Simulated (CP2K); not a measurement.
# UHSE06/DZVP-MOLOPT-SR-GTH (core potential, admm exchange OPTX, admm type ADMMS, ngrids 5) run of GeNH3Cl (SMILES [NH2][GeH][Cl]), part 2 of 2

CP2K 2026.2. Earlier steps stand in the parts before.

## 3. The singlet cation

Contents of qs.inp:

```
&global
   project qs
   run_type ENERGY_FORCE
   print_level MEDIUM
&end

&force_eval
   method QUICKSTEP
   &dft
      basis_set_file_name BASIS_MOLOPT
      basis_set_file_name BASIS_ADMM_UZH
      potential_file_name POTENTIAL_UZH
      charge 1
      multiplicity 1
      # Quickstep
      &qs
         method GAPW
         eps_default 1.0E-10
      &end
      # plane-wave cutoff in Ry
      &mgrid
         cutoff 250
         rel_cutoff 60
         ngrids 5
      &end
      &poisson
         periodic NONE
         poisson_solver MULTIPOLE
      &end
      # SCF settings
      &scf
         scf_guess ATOMIC
         eps_scf 1.0E-06
         max_scf 80
         added_mos 10
         &diagonalization
            algorithm STANDARD
         &end
         &mixing
            method DIRECT_P_MIXING
            alpha 0.4
         &end
      &end
      &xc
         &xc_functional
            &hyb_gga_xc_hse06
            &end
         &end
         &hf
            fraction 0.25
            &screening
               eps_schwarz 1.0E-09
               screen_on_initial_p F
            &end
            &interaction_potential
               potential_type SHORTRANGE
               omega 0.11
            &end
            &memory
               max_memory 1050
            &end
         &end
      &end
      &auxiliary_density_matrix_method
         admm_type ADMMS
         exch_correction_func OPTX
      &end
      &localize
         method CRAZY
         operator BERRY
         eps_localization 1.0E-5
         # extra output
         &print
            &wannier_centers
               ions+centers T
               filename =centres.xyz
            &end
            &wannier_spreads
               filename =spreads.txt
            &end
         &end
      &end
      # extra output
      &print
         &moments
            periodic F
            reference COM
            max_moment 1
         &end
         &mo ON
            energies T
            occupation_numbers T
            ndigits 6
            &each
               qs_scf 0
            &end
            add_last NUMERIC
         &end
         &hirshfeld OFF
         &end
         &e_density_cube
            stride 2 2 2
         &end
         &elf_cube
            stride 2 2 2
         &end
         &v_hartree_cube
            stride 2 2 2
         &end
         &overlap_condition ON
         &end
         &kinetic_energy ON
         &end
      &end
   &end
   &subsys
      &cell
         abc [angstrom] 9.2 10.1 9.7
         periodic NONE
      &end
      &coord
         N      4.024450     5.760750     4.025650
         Ge     4.546150     5.291850     5.722050
         Cl     5.713750     3.485950     5.437250
         H      3.486250     6.614050     3.952550
         H      3.582050     5.028550     3.486750
         H      5.513950     6.411950     6.213250
      &end
      &kind N
         basis_set ORB DZVP-MOLOPT-SR-GTH-q5
         basis_set AUX_FIT admm-dzp-q5
         potential GTH-PBE0-q5
      &end
      &kind Ge
         basis_set ORB DZVP-MOLOPT-SR-GTH-q4
         basis_set AUX_FIT admm-dzp-q4
         potential GTH-PBE0-q4
      &end
      &kind Cl
         basis_set ORB DZVP-MOLOPT-SR-GTH-q7
         basis_set AUX_FIT admm-dzp-q7
         potential GTH-PBE0-q7
      &end
      &kind H
         basis_set ORB DZVP-MOLOPT-SR-GTH-q1
         basis_set AUX_FIT admm-dzp-q1
         potential GTH-PBE0-q1
      &end
   &end
   &print
      &forces ON
      &end
   &end
&end
```

On the command line:

```
OMP_NUM_THREADS=1 cp2k.psmp -i qs.inp > qs.out 2>&1
```

The program printed:

```text
CP2K| version string:                                       CP2K version 2026.2
 CP2K| Input file name                                                    qs.inp

 GLOBAL| Basis set file name                                        BASIS_MOLOPT
 GLOBAL| Potential file name                                       POTENTIAL_UZH
 GLOBAL| Coordinate file name                                      __STD_INPUT__
 GLOBAL| Method name                                                        CP2K
 GLOBAL| Project name                                                         qs
 GLOBAL| Run type                                                   ENERGY_FORCE
 GLOBAL| FFT library                                                       FFTW3
 GLOBAL| Diagonalization library                                       ScaLAPACK
 GLOBAL| Global print level                                               MEDIUM
 GLOBAL| Total number of message passing processes                             1
 GLOBAL| Number of threads for this process                                    1
 GLOBAL| CPU model name                                                  UNKNOWN

 CELL| Volume [angstrom^3]:                                           901.324000
 CELL| Vector a [angstrom]:       9.200     0.000     0.000   |a| =     9.200000
 CELL| Vector b [angstrom]:       0.000    10.100     0.000   |b| =    10.100000
 CELL| Vector c [angstrom]:       0.000     0.000     9.700   |c| =     9.700000
 CELL| Angle (b,c), alpha [degree]:                                    90.000000
 CELL| Angle (a,c), beta  [degree]:                                    90.000000
 CELL| Angle (a,b), gamma [degree]:                                    90.000000
 CELL| Numerically orthorhombic:                                             YES
 CELL| Periodicity                                                          NONE

 GENERATE|  Preliminary Number of Bonds generated:                             0
 GENERATE|  Achieved consistency in connectivity generation.

 PW_GRID| Information for grid number                                          1
 PW_GRID| Cutoff [a.u.]                                                     31.2
 PW_GRID| spherical cutoff:                                                   NO
 PW_GRID|   Bounds   1              0      49                Points:          50
 PW_GRID|   Bounds   2              0      49                Points:          50
 PW_GRID|   Bounds   3              0      49                Points:          50
 PW_GRID| Volume element (a.u.^3)  0.4866E-01     Volume (a.u.^3)      6082.4359
 PW_GRID| Grid span                                                    HALFSPACE

 DFT| Spin restricted Kohn-Sham (RKS) calculation                            RKS
 DFT| Multiplicity                                                             1
 DFT| Number of spin states                                                    1
 DFT| Charge                                                                   1
 DFT| Self-interaction correction (SIC)                                       NO
 DFT| Cutoffs: density                                              1.000000E-10
 DFT|          gradient                                             1.000000E-10
 DFT|          tau                                                  1.000000E-10
 DFT|          cutoff_smoothing_range                               0.000000E+00
 DFT| XC density smoothing                                                  NONE
 DFT| XC derivatives                                                          PW

 FUNCTIONAL| HYB_GGA_XC_HSE06:
 FUNCTIONAL| {scale=1.000, spin-unpolarized}

[... 283 lines left out ...]
  Step     Update method      Time    Convergence         Total energy    Change
[... 1 line left out ...]
  Decoupling Energy:                                               0.1007935639
[... 2 lines left out ...]
  Decoupling Energy:                                               0.0939368320
[... 1 line left out ...]
  Decoupling Energy:                                               0.0922960722
[... 1 line left out ...]
  Decoupling Energy:                                               0.0920103550
[... 1 line left out ...]
  Decoupling Energy:                                               0.0920166998
[... 1 line left out ...]
  Decoupling Energy:                                               0.0920773795
[... 1 line left out ...]
  Decoupling Energy:                                               0.0920966605
[... 1 line left out ...]
  Decoupling Energy:                                               0.0921004564
[... 1 line left out ...]
  Decoupling Energy:                                               0.0921092870
[... 1 line left out ...]
  Decoupling Energy:                                               0.0921043826
[... 1 line left out ...]
  Decoupling Energy:                                               0.0921085227
[... 1 line left out ...]
  Decoupling Energy:                                               0.0921099936
[... 1 line left out ...]
  Decoupling Energy:                                               0.0921093338
[... 1 line left out ...]
  Decoupling Energy:                                               0.0921095058
[... 1 line left out ...]
  Decoupling Energy:                                               0.0921095389
[... 1 line left out ...]
  Decoupling Energy:                                               0.0921095273
[... 1 line left out ...]
  Decoupling Energy:                                               0.0921095299
[... 2 lines left out ...]
  *** SCF run converged in    17 steps ***
[... 10 lines left out ...]
  Core Hamiltonian energy:                                     18.04849370451815
  Hartree energy:                                              35.43842627160905
  Exchange-correlation energy:                                 -5.73601214635296
  Hartree-Fock Exchange energy:                                -1.38332625029150
[... 4 lines left out ...]
  Total energy:                                               -30.30071695669670
[... 9 lines left out ...]
 MO| Sum:                                                              18.000000
 MO| E(Fermi):           -0.519248 a.u.        -14.129469 eV
 MO| Band gap:            0.120440 a.u.          3.277343 eV

 The electron density is written in Cube    file format to the file:

 qs-ELECTRON_DENSITY-1_0.cube

 Soft electronic charge (R-space) :      -17.8918761541
 Hard electronic charge (R-space) :       -0.1081239421
 Total electronic charge (R-space):      -18.0000000963

 !-----------------------------------------------------------------------------!
                     Mulliken Population Analysis

 #  Atom  Element  Kind  Atomic population                           Net charge
       1     N        1          5.243520                             -0.243520
       2     Ge       2          3.168626                              0.831374
       3     Cl       3          7.076031                             -0.076031
       4     H        4          0.840456                              0.159544
       5     H        4          0.833200                              0.166800
       6     H        4          0.838168                              0.161832
 # Total charge                             18.000000                  1.000000

 !-----------------------------------------------------------------------------!
  Electronic kinetic energy:                                  16.07668299409791

 ELECTRIC/MAGNETIC MOMENTS
  Reference Point [Bohr]              9.08972165      9.16555381     10.24826740
  Charges
    Electronic=    -18.00000000    Core=    19.00000000    Total=     1.00000000
  Dipoles are based on the traditional operator.
  Dipole moment [Debye]
    X= -0.3082689E+01 Y=  0.3174329E+01 Z= -0.2934149E+00  Total=      4.4345719

 LOCALIZE| The spread relative to a set of orbitals is computed
 LOCALIZE| Orbitals to be localized: All orbitals
 LOCALIZE| If fractional occupation, fully occupied MOs are those
           within occupation tolerance of       0.00000001
 LOCALIZE| Spread defined by the Berry phase operator
 LOCALIZE| Optimal unitary transformation generated by Crazy angle algorithm
 LOCALIZE| maximum angle:       0.20000000
 LOCALIZE| scaling:       1.00000000
 LOCALIZE| use diag:F

 LOCALIZATION| Spin    1 The first      9 occupied orbitals are localized,
               with energies from    -1.125007 to    -0.519248 [a.u.].

 LOCALIZATION| Computing localization properties for OCCUPIED ORBITALS. Spin:  1
    Spread Functional     sum_in -w_i ln(|z_in|^2)    sum_in w_i(1-|z_in|^2)
                          sum_in w_i(1-|z_in|^2)/n
    Initial Spread (Berry) :                74.4017116597       60.6969753602
                                             6.7441083734
 CRAZY|   Iter            value        gradient   Max. eval       limit
 CRAZY|      1 1236.17678365880      0.4710E+03  0.1143E+01  0.2000E+00
 CRAZY|      2 1120.73943060320      0.8522E+02  0.9536E+00  0.2000E+00
 CRAZY|      3 1100.75512620118      0.2142E+02  0.4789E+00  0.2000E+00
[... 186 lines of this table left out ...]
 CRAZY|    190 1096.46282019381      0.9217E-05  0.1375E-06  0.2000E+00
    Localization  for spin   1 converged in    190 iterations
    Spread Functional     sum_in -w_i ln(|z_in|^2)    sum_in w_i(1-|z_in|^2)
                          sum_in w_i(1-|z_in|^2)/n
    Total Spread (Berry) :                  29.8076797093       27.7737276905
                                             3.0859697434

 *** WARNING in qs_scf_post_gpw.F:1989 :: ELF not implemented for GAPW ***
 *** calculations!                                                     ***

  Decoupling Energy:                                               0.0921095286

 ENERGY| Total FORCE_EVAL ( QS ) energy [hartree]            -30.300716956696888

 FORCES| Atomic forces [hartree/bohr]
 FORCES|   Atom     x               y               z               |f|
 FORCES|      1  1.19593909E-02  1.77433222E-03 -5.92856486E-04   1.21048240E-02
 FORCES|      2  1.93020711E-02  7.57555865E-03  4.03250942E-02   4.53439330E-02
 FORCES|      3  6.13739501E-03 -2.47903555E-02 -2.26197134E-03   2.56387570E-02
 FORCES|      4 -1.87661288E-02  3.54860576E-02 -1.61634077E-02   4.32745147E-02
 FORCES|      5 -1.25718254E-02 -2.66353801E-02 -3.07455415E-02   4.25767846E-02
 FORCES|      6 -6.03153216E-03  6.60852547E-03  9.55309146E-03   1.30886801E-02
 FORCES| Sum     2.93706344E-05  1.87382681E-05  1.14408728E-04
 FORCES| Total atomic force                                       1.19595627E-04

 MEMORY| Estimated peak process memory [MiB]                                 578

 -------------------------------------------------------------------------------
 ----                             MULTIGRID INFO                            ----
 -------------------------------------------------------------------------------
 count for grid        1:          25089          cutoff [a.u.]          125.00
 count for grid        2:           7715          cutoff [a.u.]           41.67
 count for grid        3:           4045          cutoff [a.u.]           13.89
 count for grid        4:             90          cutoff [a.u.]            4.63
 count for grid        5:              0          cutoff [a.u.]            1.54
 total gridlevel count  :          36939

 -------------------------------------------------------------------------------
 -                                                                             -
 -                                T I M I N G                                  -
 -                                                                             -
 -------------------------------------------------------------------------------
 SUBROUTINE                       CALLS  ASD         SELF TIME        TOTAL TIME
                                MAXIMUM       AVERAGE  MAXIMUM  AVERAGE  MAXIMUM
 CP2K                                 1  1.0    0.021    0.021   37.988   37.988
 qs_forces                            1  2.0    0.000    0.000   37.663   37.663
 rebuild_ks_matrix                   18  6.8    0.000    0.000   36.019   36.019
 qs_ks_build_kohn_sham_matrix        18  7.8    0.003    0.003   36.019   36.019
 qs_energies                          1  3.0    0.000    0.000   34.908   34.908
 scf_env_do_scf                       1  4.0    0.000    0.000   34.505   34.505
 scf_env_do_scf_inner_loop           17  5.0    0.001    0.001   34.505   34.505
 qs_ks_update_qs_env                 17  6.0    0.000    0.000   33.269   33.269
 qs_vxc_create                       36  8.8    0.001    0.001   28.288   28.288
 xc_vxc_pw_create                    36  9.8    0.149    0.149   28.288   28.288
 xc_rho_set_and_dset_create          36 10.8    0.102    0.102   23.915   23.915
 xc_functional_eval                 414 11.0    0.845    0.845   21.942   21.942
 libxc_lda_eval                     162 11.9   21.095   21.095   21.097   21.097
 fft_wrap_pw1pw2                    685 11.6    0.010    0.010    9.913    9.913
 fft_wrap_pw1pw2_130                397 13.0    0.081    0.081    9.576    9.576
 -------------------------------------------------------------------------------

 -------------------------------------------------------------------------------
```

It also wrote spreads.txt:

```text
9
1_0
     1      3.87329805      3.58854890
     2      4.02242370      3.71107370
     3      3.39172890      3.16263598
     4      4.23678555      3.86374534
     5      3.90599550      3.61065657
     6      3.18145514      2.98985661
     7      2.00411218      1.92592783
     8      3.20870621      3.01361884
     9      1.98317446      1.90766391
 Total    29.8076797093   27.7737276905
```

It took 38 s on 1 thread of Arm Neoverse V1, shared host; peak memory 0.56 GiB.

Atomic charges (e):

```csv
atom,Mulliken
N1,-0.244
Ge2,+0.831
Cl3,-0.076
H4,+0.160
H5,+0.167
H6,+0.162
```

## 4. Summary of results

What follows sums up all 2 parts.

Level: UHSE06/DZVP-MOLOPT-SR-GTH (core potential, admm exchange OPTX, admm type ADMMS, ngrids 5).

```
                                           quantity         value
                      doublet GeNH3Cl: total energy  -30.60535 Eh
                     doublet GeNH3Cl: dipole moment        3.08 D
doublet GeNH3Cl: HOMO energy (highest over α and β)      -5.62 eV
 doublet GeNH3Cl: LUMO energy (lowest over α and β)      -3.04 eV
                              doublet GeNH3Cl: ⟨S²⟩         0.754
          doublet GeNH3Cl: largest force on an atom    4.265 eV/Å
                       singlet cation: total energy  -30.30072 Eh
                        singlet cation: HOMO energy     -14.13 eV
                        singlet cation: LUMO energy     -10.85 eV
                      singlet cation: HOMO–LUMO gap       3.28 eV
           singlet cation: largest force on an atom    2.332 eV/Å
 vertical ionisation energy (to the singlet cation)      8.289 eV
```

Removing an electron at fixed nuclei costs 8.29 eV (800 kJ/mol). The largest force (doublet GeNH3Cl) is 4.27 eV/Å: the shape isn't a stationary point for this species at this level. Only the singlet of the ionised species was computed; a triplet could lie lower.
